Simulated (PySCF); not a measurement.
# C₂H₃BCl₂O: core binding energies at several levels of theory, part 2 of 4

PySCF 2.14.0. Atoms count from 0. The steps go on from the part before.

## (5) Core-electron binding energies: PBE0, X2C

What the job is given:

```
{"job": {"kind": "xps", "xc": "PBE0"}, "charge": 0, "multiplicity": 1}
O     -1.164110     2.013804     0.244884
C     -0.781324     0.929402     0.584606
C     -0.430152    -0.177154    -0.377952
B      1.062031    -0.648239    -0.284362
Cl     1.822520    -0.900042     1.275228
Cl     2.000711    -0.954314    -1.723724
H     -0.646357     0.673453     1.666254
H     -1.024934    -1.067236    -0.090289
H     -0.709067     0.118380    -1.398259
```

With the program's defaults for keys left out, this is: delta-SCF UKS PBE0, pcX-2 on the ionised atom, pcseg-1 elsewhere, spin-free X2C.

Standard output:

```text
ground state, core basis on atom 0 (O), 138 functions
  cycle   1  E = -1100.49530962  |g| = 8.23e-01
  cycle   2  E = -1099.79876384  |g| = 1.99e+00
  cycle   3  E = -1100.63074846  |g| = 1.46e-01
  cycle   4  E = -1100.63552322  |g| = 7.68e-02
  cycle   5  E = -1100.63683812  |g| = 1.48e-02
  cycle   6  E = -1100.63688970  |g| = 5.41e-03
  cycle   7  E = -1100.63689569  |g| = 1.25e-03
  cycle   8  E = -1100.63689558  |g| = 5.62e-04
  cycle   9  E = -1100.63689600  |g| = 9.98e-05
  E(ground) = -1100.63712142 Eh
hole in O 1s of atom 0
  cycle   1  E = -1080.04849087  |g| = 2.23e+00
  cycle   2  E = -1078.74320294  |g| = 2.32e+00
  cycle   3  E = -1080.55899816  |g| = 6.98e-01
  cycle   4  E = -1080.83840078  |g| = 2.86e-01
  cycle   5  E = -1080.87101174  |g| = 9.08e-02
  cycle   6  E = -1080.87439800  |g| = 1.60e-02
  cycle   7  E = -1080.87452143  |g| = 7.96e-03
  cycle   8  E = -1080.87455966  |g| = 2.37e-03
  cycle   9  E = -1080.87456346  |g| = 6.97e-04
  cycle  10  E = -1080.87456282  |g| = 3.03e-04
  E(ion) = -1080.87478850 Eh   <S^2> = 0.7608   hole on atom = 1.000   binding energy = 537.760 eV
ground state, core basis on atom 1 (C), 138 functions
  cycle   1  E = -1100.61322396  |g| = 8.50e-02
  cycle   2  E = -1100.61088026  |g| = 1.28e-01
  cycle   3  E = -1100.61384440  |g| = 2.38e-02
  cycle   4  E = -1100.61395295  |g| = 3.26e-03
  cycle   5  E = -1100.61395514  |g| = 3.97e-04
  E(ground) = -1100.61428457 Eh
hole in C 1s of atom 1
  cycle   1  E = -1089.28386170  |g| = 1.50e+00
  cycle   2  E = -1087.12157764  |g| = 2.19e+00
  cycle   3  E = -1089.44139426  |g| = 7.92e-01
  cycle   4  E = -1089.71452165  |g| = 5.28e-01
  cycle   5  E = -1089.80652050  |g| = 1.96e-01
  cycle   6  E = -1089.82171259  |g| = 5.05e-02
  cycle   7  E = -1089.82308581  |g| = 1.43e-02
  cycle   8  E = -1089.82326345  |g| = 6.72e-03
  cycle   9  E = -1089.82333402  |g| = 4.20e-03
  cycle  10  E = -1089.82340930  |g| = 2.74e-03
  cycle  11  E = -1089.82344814  |g| = 9.82e-04
  cycle  12  E = -1089.82345231  |g| = 4.63e-04
  E(ion) = -1089.82378084 Eh   <S^2> = 0.7975   hole on atom = 1.000   binding energy = 293.625 eV
ground state, core basis on atom 2 (C), 138 functions
  cycle   1  E = -1100.60841219  |g| = 5.88e-02
  cycle   2  E = -1100.60838876  |g| = 1.90e-02
  cycle   3  E = -1100.60834760  |g| = 2.42e-02
  cycle   4  E = -1100.60845862  |g| = 4.74e-03
  cycle   5  E = -1100.60846449  |g| = 4.68e-04
  E(ground) = -1100.60878109 Eh
hole in C 1s of atom 2
  cycle   1  E = -1089.36037397  |g| = 1.52e+00
  cycle   2  E = -1088.74149824  |g| = 1.80e+00
  cycle   3  E = -1089.80362014  |g| = 5.26e-01
  cycle   4  E = -1089.85730614  |g| = 3.97e-01
  cycle   5  E = -1089.91671823  |g| = 4.81e-02
  cycle   6  E = -1089.91757987  |g| = 2.34e-02
  cycle   7  E = -1089.91787839  |g| = 3.33e-03
  cycle   8  E = -1089.91788645  |g| = 1.22e-03
  cycle   9  E = -1089.91788840  |g| = 4.53e-04
  E(ion) = -1089.91821963 Eh   <S^2> = 0.7622   hole on atom = 1.000   binding energy = 290.905 eV
ground state, core basis on atom 3 (B), 138 functions
  cycle   1  E = -1100.60673868  |g| = 5.35e-02
  cycle   2  E = -1100.60659632  |g| = 3.82e-02
  cycle   3  E = -1100.60692551  |g| = 1.62e-02
  cycle   4  E = -1100.60699730  |g| = 3.11e-03
  cycle   5  E = -1100.60699965  |g| = 1.97e-04
  E(ground) = -1100.60720676 Eh
hole in B 1s of atom 3
  cycle   1  E = -1092.88743576  |g| = 1.18e+00
  cycle   2  E = -1090.41095492  |g| = 2.33e+00
  cycle   3  E = -1093.05907891  |g| = 7.60e-01
  cycle   4  E = -1093.26893370  |g| = 3.40e-01
  cycle   5  E = -1093.30788155  |g| = 1.44e-01
  cycle   6  E = -1093.31749977  |g| = 3.40e-02
  cycle   7  E = -1093.31804045  |g| = 1.69e-02
  cycle   8  E = -1093.31827907  |g| = 5.83e-03
  cycle   9  E = -1093.31837952  |g| = 4.07e-03
  cycle  10  E = -1093.31842896  |g| = 4.36e-03
  cycle  11  E = -1093.31845814  |g| = 2.88e-03
  cycle  12  E = -1093.31846342  |g| = 1.57e-03
  cycle  13  E = -1093.31846399  |g| = 2.58e-04
  E(ion) = -1093.31866064 Eh   <S^2> = 0.8634   hole on atom = 1.000   binding energy = 198.331 eV
ground state, core basis on atom 4 (Cl), 149 functions
  cycle   1  E = -1100.79410268  |g| = 3.24e-01
  cycle   2  E = -1100.79423628  |g| = 3.11e-02
  cycle   3  E = -1100.79424741  |g| = 1.85e-02
  cycle   4  E = -1100.79429410  |g| = 5.05e-03
  cycle   5  E = -1100.79430124  |g| = 1.12e-03
  cycle   6  E = -1100.79430208  |g| = 3.50e-04
  E(ground) = -1100.79442971 Eh
hole in Cl 1s of atom 4
  cycle   1  E = -995.67800134  |g| = 5.51e+00
  cycle   2  E = -996.30902992  |g| = 2.00e+00
  cycle   3  E = -996.75171339  |g| = 6.27e-01
  cycle   4  E = -996.85275958  |g| = 3.95e-01
  cycle   5  E = -996.91453590  |g| = 1.46e-01
  cycle   6  E = -996.92263356  |g| = 3.11e-02
  cycle   7  E = -996.92311356  |g| = 8.57e-03
  cycle   8  E = -996.92315046  |g| = 2.88e-03
  cycle   9  E = -996.92315451  |g| = 3.83e-04
  E(ion) = -996.92324325 Eh   <S^2> = 0.7512   hole on atom = 1.000   binding energy = 2826.479 eV
hole in Cl 2p of atom 4
  cycle   1  E = -1092.72881541  |g| = 1.66e+00
  cycle   2  E = -1092.84080239  |g| = 1.12e+00
  cycle   3  E = -1093.14528814  |g| = 2.86e-01
  cycle   4  E = -1093.17302531  |g| = 1.85e-01
  cycle   5  E = -1093.18576839  |g| = 6.28e-02
  cycle   6  E = -1093.18752055  |g| = 1.36e-02
  cycle   7  E = -1093.18760742  |g| = 2.98e-03
  cycle   8  E = -1093.18761236  |g| = 6.97e-04
  cycle   9  E = -1093.18761127  |g| = 2.68e-04
  E(ion) = -1093.18767838 Eh   <S^2> = 0.7522   hole on atom = 1.001   binding energy = 206.990 eV
  2p3/2 = 206.354 eV   2p1/2 = 208.000 eV
```

It took 61 s on 1 thread of Arm Neoverse N1, shared host; peak memory 0.63 GiB.

The holes in one table. −ε is the ground-state orbital energy:

```csv
hole,stands for,environment,ΔSCF (eV; 2p as the shell's mean),−ε (eV),⟨S²⟩
O1s on O0,O0,aldehyde oxygen,537.76,523.4,0.761
C1s on C1,C1,aldehyde carbonyl carbon,293.62,281.3,0.798
C1s on C2,C2,"sp3 CH2 bonded to B, α to a carbonyl",290.90,279.1,0.762
B1s on B3,B3,"boron bonded to C, 2 Cl",198.33 (doubtful),188.0,0.863
Cl1s on Cl4,"Cl4, Cl5",chlorine bonded to B,2826.48,2777.9,0.751
Cl2p on Cl4,"Cl4, Cl5",chlorine bonded to B,206.90,198.3,0.752
```

Each hole run stands for the others of its class of like atoms.

Doubtful: the ion did not converge, its hole moved, or its ⟨S²⟩ is well above 0.75.

With the spin-orbit splitting: Cl4 2p3/2 206.35, 2p1/2 208.00 eV. The table gives each 2p level as the mean over the whole 2p shell (two parts 2p3/2, one part 2p1/2), which differs a little from the single hole in the log.

## (6) Core-electron binding energies: PBE, X2C

Same as in step 5 but for these lines:

```diff
@@ -1,2 +1,2 @@
-{"job": {"kind": "xps", "xc": "PBE0"}, "charge": 0, "multiplicity": 1}
+{"job": {"kind": "xps", "xc": "PBE"}, "charge": 0, "multiplicity": 1}
 O     -1.164110     2.013804     0.244884
```

Level: delta-SCF UKS PBE, pcX-2 on the ionised atom, pcseg-1 elsewhere, spin-free X2C.

Standard output:

```text
ground state, core basis on atom 0 (O), 138 functions
  cycle   1  E = -1100.40787589  |g| = 8.83e-01
  cycle   2  E = -1097.43629766  |g| = 2.95e+00
  cycle   3  E = -1100.45380637  |g| = 5.99e-01
  cycle   4  E = -1100.55408841  |g| = 1.91e-01
  cycle   5  E = -1100.55941181  |g| = 1.16e-01
  cycle   6  E = -1100.56304091  |g| = 3.03e-02
  cycle   7  E = -1100.56324752  |g| = 1.08e-02
  cycle   8  E = -1100.56328179  |g| = 2.72e-03
  cycle   9  E = -1100.56327884  |g| = 1.02e-03
  cycle  10  E = -1100.56328185  |g| = 3.24e-04
  E(ground) = -1100.56351510 Eh
hole in O 1s of atom 0
  cycle   1  E = -1079.98453732  |g| = 2.24e+00
  cycle   2  E = -1077.98019705  |g| = 2.66e+00
  cycle   3  E = -1080.26751132  |g| = 9.02e-01
  cycle   4  E = -1080.52546573  |g| = 7.05e-01
  cycle   5  E = -1080.78621274  |g| = 1.84e-01
  cycle   6  E = -1080.80345407  |g| = 1.20e-01
  cycle   7  E = -1080.81298745  |g| = 2.08e-02
  cycle   8  E = -1080.81320676  |g| = 9.57e-03
  cycle   9  E = -1080.81325616  |g| = 3.02e-03
  cycle  10  E = -1080.81326358  |g| = 9.72e-04
  cycle  11  E = -1080.81326148  |g| = 2.64e-04
  E(ion) = -1080.81349411 Eh   <S^2> = 0.7590   hole on atom = 1.000   binding energy = 537.425 eV
ground state, core basis on atom 1 (C), 138 functions
  cycle   1  E = -1100.53907894  |g| = 1.02e-01
  cycle   2  E = -1100.53128930  |g| = 2.12e-01
  cycle   3  E = -1100.53966899  |g| = 4.44e-02
  cycle   4  E = -1100.54003407  |g| = 1.13e-02
  cycle   5  E = -1100.54006730  |g| = 1.33e-03
  cycle   6  E = -1100.54006774  |g| = 5.39e-04
  cycle   7  E = -1100.54006550  |g| = 9.50e-05
  E(ground) = -1100.54044566 Eh
hole in C 1s of atom 1
  cycle   1  E = -1089.22937205  |g| = 1.52e+00
  cycle   2  E = -1086.26895433  |g| = 2.59e+00
  cycle   3  E = -1088.20102052  |g| = 1.57e+00
  cycle   4  E = -1089.45938057  |g| = 8.40e-01
  cycle   5  E = -1089.68871763  |g| = 4.29e-01
  cycle   6  E = -1089.76904020  |g| = 1.02e-01
  cycle   7  E = -1089.77396020  |g| = 3.65e-02
  cycle   8  E = -1089.77461413  |g| = 1.58e-02
  cycle   9  E = -1089.77474197  |g| = 3.08e-03
  cycle  10  E = -1089.77474768  |g| = 1.37e-03
  cycle  11  E = -1089.77475003  |g| = 6.48e-04
  cycle  12  E = -1089.77475165  |g| = 2.07e-04
  E(ion) = -1089.77511886 Eh   <S^2> = 0.7780   hole on atom = 1.000   binding energy = 292.939 eV
ground state, core basis on atom 2 (C), 138 functions
  cycle   1  E = -1100.53457160  |g| = 7.37e-02
  cycle   2  E = -1100.53426907  |g| = 4.35e-02
  cycle   3  E = -1100.53367713  |g| = 7.02e-02
  cycle   4  E = -1100.53461012  |g| = 1.32e-02
  cycle   5  E = -1100.53465125  |g| = 1.42e-03
  cycle   6  E = -1100.53465006  |g| = 4.05e-04
  E(ground) = -1100.53501020 Eh
hole in C 1s of atom 2
  cycle   1  E = -1089.30093649  |g| = 1.53e+00
  cycle   2  E = -1087.64395233  |g| = 2.44e+00
  cycle   3  E = -1089.54928159  |g| = 8.47e-01
  cycle   4  E = -1089.65758191  |g| = 7.12e-01
  cycle   5  E = -1089.85133674  |g| = 1.36e-01
  cycle   6  E = -1089.85776651  |g| = 8.26e-02
  cycle   7  E = -1089.86142091  |g| = 1.28e-02
  cycle   8  E = -1089.86150067  |g| = 3.45e-03
  cycle   9  E = -1089.86150716  |g| = 9.49e-04
  cycle  10  E = -1089.86150681  |g| = 3.74e-04
  E(ion) = -1089.86187581 Eh   <S^2> = 0.7603   hole on atom = 1.000   binding energy = 290.431 eV
ground state, core basis on atom 3 (B), 138 functions
  cycle   1  E = -1100.53229108  |g| = 6.38e-02
  cycle   2  E = -1100.53159792  |g| = 5.90e-02
  cycle   3  E = -1100.53230288  |g| = 3.20e-02
  cycle   4  E = -1100.53257306  |g| = 1.04e-02
  cycle   5  E = -1100.53259623  |g| = 3.20e-03
  cycle   6  E = -1100.53259835  |g| = 3.55e-04
  E(ground) = -1100.53280042 Eh
hole in B 1s of atom 3
  cycle   1  E = -1092.83385657  |g| = 1.19e+00
  cycle   2  E = -1089.40565864  |g| = 2.73e+00
  cycle   3  E = -1092.92300034  |g| = 8.81e-01
  cycle   4  E = -1092.74707903  |g| = 1.03e+00
  cycle   5  E = -1093.24356705  |g| = 2.03e-01
  cycle   6  E = -1093.08669405  |g| = 5.02e-01
  cycle   7  E = -1093.25555640  |g| = 1.79e-01
  cycle   8  E = -1093.27203737  |g| = 7.72e-02
  cycle   9  E = -1093.27579580  |g| = 2.71e-02
  cycle  10  E = -1093.27621046  |g| = 1.04e-02
  cycle  11  E = -1093.27628706  |g| = 2.25e-03
  cycle  12  E = -1093.27628906  |g| = 1.06e-03
  cycle  13  E = -1093.27629094  |g| = 2.50e-04
  E(ion) = -1093.27648401 Eh   <S^2> = 0.8929   hole on atom = 1.000   binding energy = 197.454 eV
ground state, core basis on atom 4 (Cl), 149 functions
  cycle   1  E = -1100.72209195  |g| = 4.13e-01
  cycle   2  E = -1100.72221758  |g| = 4.83e-02
  cycle   3  E = -1100.72208924  |g| = 4.12e-02
  cycle   4  E = -1100.72229098  |g| = 2.21e-02
  cycle   5  E = -1100.72239224  |g| = 7.09e-03
  cycle   6  E = -1100.72240118  |g| = 1.23e-03
  cycle   7  E = -1100.72240191  |g| = 1.31e-04
  E(ground) = -1100.72252974 Eh
hole in Cl 1s of atom 4
  cycle   1  E = -995.65310514  |g| = 5.56e+00
  cycle   2  E = -993.70607408  |g| = 2.93e+00
  cycle   3  E = -984.82969219  |g| = 3.60e+00
  cycle   4  E = -996.55536171  |g| = 8.53e-01
  cycle   5  E = -996.31922227  |g| = 1.18e+00
  cycle   6  E = -996.89227207  |g| = 1.82e-01
  cycle   7  E = -996.90328082  |g| = 1.02e-01
  cycle   8  E = -996.90889424  |g| = 3.67e-02
  cycle   9  E = -996.90951759  |g| = 1.70e-02
  cycle  10  E = -996.90967535  |g| = 2.85e-03
  cycle  11  E = -996.90967766  |g| = 6.88e-04
  cycle  12  E = -996.90967903  |g| = 2.87e-04
  E(ion) = -996.90975311 Eh   <S^2> = 0.7509   hole on atom = 1.000   binding energy = 2824.890 eV
hole in Cl 2p of atom 4
  cycle   1  E = -1092.67166376  |g| = 1.67e+00
  cycle   2  E = -1090.33856588  |g| = 2.15e+00
  cycle   3  E = -1092.05449710  |g| = 1.45e+00
  cycle   4  E = -1093.06610689  |g| = 3.17e-01
  cycle   5  E = -1093.10332874  |g| = 2.61e-01
  cycle   6  E = -1093.13189418  |g| = 9.08e-02
  cycle   7  E = -1093.13434549  |g| = 4.91e-02
  cycle   8  E = -1093.13563797  |g| = 5.28e-03
  cycle   9  E = -1093.13564716  |g| = 2.84e-03
  cycle  10  E = -1093.13565216  |g| = 6.01e-04
  cycle  11  E = -1093.13565294  |g| = 9.57e-05
  E(ion) = -1093.13569965 Eh   <S^2> = 0.7513   hole on atom = 1.001   binding energy = 206.448 eV
  2p3/2 = 205.789 eV   2p1/2 = 207.449 eV
```

Run time: 31 s. Hardware: 1 thread of Arm Neoverse N1, shared host; peak memory 0.56 GiB.

Binding energies by hole, beside the orbital energy of the ground state; the difference holds orbital relaxation and, for a density functional, its self-interaction error:

```csv
hole,stands for,environment,ΔSCF (eV; 2p as the shell's mean),−ε (eV),⟨S²⟩
O1s on O0,O0,aldehyde oxygen,537.43,511.0,0.759
C1s on C1,C1,aldehyde carbonyl carbon,292.94,271.9,0.778
C1s on C2,C2,"sp3 CH2 bonded to B, α to a carbonyl",290.43,269.8,0.760
B1s on B3,B3,"boron bonded to C, 2 Cl",197.45 (doubtful),180.1,0.893
Cl1s on Cl4,"Cl4, Cl5",chlorine bonded to B,2824.89,2749.2,0.751
Cl2p on Cl4,"Cl4, Cl5",chlorine bonded to B,206.34,190.9,0.751
```

Each hole run stands for the others of its class of like atoms.

Doubtful: the ion did not converge, its hole moved, or its ⟨S²⟩ is well above 0.75.

With the spin-orbit splitting: Cl4 2p3/2 205.79, 2p1/2 207.45 eV. The table gives each 2p level as the mean over the whole 2p shell (two parts 2p3/2, one part 2p1/2), which differs a little from the single hole in the log.

(Part 2 of 4 ends here.)
